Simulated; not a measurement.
**FH6NSi2: atomisation energy from a Python script**

How much energy holds FH6NSi2 together? Aim: an atomisation energy, for FH6NSi2, run from a script. SMILES: F[SiH2]N[SiH3].

Computed with the Python package of the program. Level of theory: PBE0/def2-TZVP.

## Step 1: The structure

Bond lengths: F1–Si2 1.600 Å, Si2–N3 1.665 Å, N3–Si4 1.728 Å, Si2–H5 1.450 Å, Si2–H6 1.498 Å, N3–H7 1.044 Å, Si4–H8 1.495 Å, Si4–H9 1.501 Å, Si4–H10 1.490 Å. Angles (14 of 15 angles, heavy atoms first): F1–Si2–N3 104.2°, Si2–N3–Si4 107.6°, F1–Si2–H5 109.1°, F1–Si2–H6 108.4°, N3–Si2–H5 112.0°, N3–Si2–H6 110.3°, Si2–N3–H7 107.0°, Si4–N3–H7 107.4°, N3–Si4–H8 109.0°, N3–Si4–H9 107.0°, N3–Si4–H10 109.5°, H5–Si2–H6 112.4°, H8–Si4–H9 107.5°, H8–Si4–H10 112.2°.

The script reads fh6nsi2.xyz:

```xyz
10

F    -0.69230    1.55740   -2.14100
Si   -0.37410    1.14950   -0.62690
N    -0.30900   -0.51440   -0.65770
Si    0.22190   -1.04400    0.89890
H     0.89290    1.73460   -0.23290
H    -1.50920    1.60920    0.23660
H     0.42990   -0.77900   -1.34580
H     1.58640   -0.49230    1.16290
H     0.34440   -2.53900    0.83700
H    -0.76570   -0.62150    1.93220
```

## Step 2: The script

tae.py

```python
from collections import Counter

import dft as az


def total_energy(molecule, charge=0, unpaired=0):
    calc = molecule.calculation().basis(gaussian="def2-TZVP").functional("PBE0")
    if charge:
        calc = calc.charge(charge)
    if unpaired:
        calc = calc.spin("collinear", total=unpaired)
    report = calc.run(threads=1, pin="off").report
    if report["published_state_doubts"]:
        print("  doubts:", report["published_state_doubts"])
    return report["free_energy_ev"]


def main() -> None:
    geometry = az.Crystal.molecule_from_extxyz("fh6nsi2.xyz")

    unpaired = {"F": 1, "Si": 2, "N": 3, "H": 1}
    counts = Counter(site.symbol for site in geometry.cartesian_sites)
    atom_energy = {s: total_energy(az.Crystal.molecule().atom(s, (0, 0, 0)), 0, unpaired[s]) for s in counts}
    whole = total_energy(geometry, 0, 0)
    for s, e in atom_energy.items():
        print(f"{s:2s} x{counts[s]}  {e:14.5f} eV")
    print(f"FH6NSi2: {whole:.5f} eV")
    split = sum(counts[s] * e for s, e in atom_energy.items()) - whole
    print(f"atomisation energy (no zero-point term): {split:.3f} eV, {split / sum(counts.values()):.3f} eV an atom")


if __name__ == "__main__":
    main()
```

## Step 3: What the engine is handed

The package turns the script's settings into the engine's input (first run):

```yaml
crystal:
  periodic: [false, false, false]
  atoms:
    - { symbol: F, position_ang: [0.0, 0.0, 0.0] }
basis:
  gaussian:
    orbitals: def2-TZVP
hamiltonian:
  xc: pbe0
magnetization:
  spin_polarized: true
  initial_magnetization: 1.0
```

## Step 4: Running it

The run is started by

```
python tae.py
```

Log:

```text
F  x1     -2712.32684 eV
Si x2     -7870.87803 eV
N  x1     -1484.21287 eV
H  x6       -13.63389 eV
FH6NSi2: -20053.62503 eV
atomisation energy (no zero-point term): 33.526 eV, 3.353 eV an atom
```

Wall time 6.4 s (1 thread of Arm Neoverse V1, shared host); peak memory 0.34 GiB.

## Step 5: Inputs of later runs

The engine's inputs for some of the other runs:

Run 2, against run 1:

```diff
@@ -4 +4 @@
-    - { symbol: F, position_ang: [0.0, 0.0, 0.0] }
+    - { symbol: Si, position_ang: [0.0, 0.0, 0.0] }
@@ -12 +12 @@
-  initial_magnetization: 1.0
+  initial_magnetization: 2.0
```

Run 3, against run 1:

```diff
@@ -4 +4 @@
-    - { symbol: F, position_ang: [0.0, 0.0, 0.0] }
+    - { symbol: "N", position_ang: [0.0, 0.0, 0.0] }
@@ -12 +12 @@
-  initial_magnetization: 1.0
+  initial_magnetization: 3.0
```

Run 5, against run 1:

```diff
@@ -4 +4,10 @@
-    - { symbol: F, position_ang: [0.0, 0.0, 0.0] }
+    - { symbol: F, position_ang: [-0.6923, 1.5574, -2.141] }
+    - { symbol: Si, position_ang: [-0.3741, 1.1495, -0.6269] }
+    - { symbol: "N", position_ang: [-0.309, -0.5144, -0.6577] }
+    - { symbol: Si, position_ang: [0.2219, -1.044, 0.8989] }
+    - { symbol: H, position_ang: [0.8929, 1.7346, -0.2329] }
+    - { symbol: H, position_ang: [-1.5092, 1.6092, 0.2366] }
+    - { symbol: H, position_ang: [0.4299, -0.779, -1.3458] }
+    - { symbol: H, position_ang: [1.5864, -0.4923, 1.1629] }
+    - { symbol: H, position_ang: [0.3444, -2.539, 0.837] }
+    - { symbol: H, position_ang: [-0.7657, -0.6215, 1.9322] }
@@ -10,3 +18,0 @@
-magnetization:
-  spin_polarized: true
-  initial_magnetization: 1.0
```

## Step 6: The engine's runs

One row for each of the 5 runs:

```tsv
run	system	unpaired or total moment	energy (eV)	<S²>	SCF cycles	CPU time (s)
1	F	1	-2712.3268	0.75	13	0.19
2	Si	2	-7870.8780	2.01	11	0.31
3	N	3	-1484.2129	3.75	11	0.16
4	H	1	-13.6339	0.75	8	0.05
5	FH6NSi2	not set	-20053.6250	0.00	15	5.2
```

Totals carry meaning only in balanced differences at one level of theory.

## Step 7: Results

```
                         quantity      value
atomisation energy, no zero point  33.526 eV
                    runs compared          5
```

Zero-point motion and spin-orbit terms of the atoms are left out, and both would lower it. 33.526 eV from the electronic energies, without the zero-point term. The geometry is a force-field or estimated start, not a minimum of this method, and the basis set is short of its limit. All parts are taken at fixed geometry, without zero-point energy.
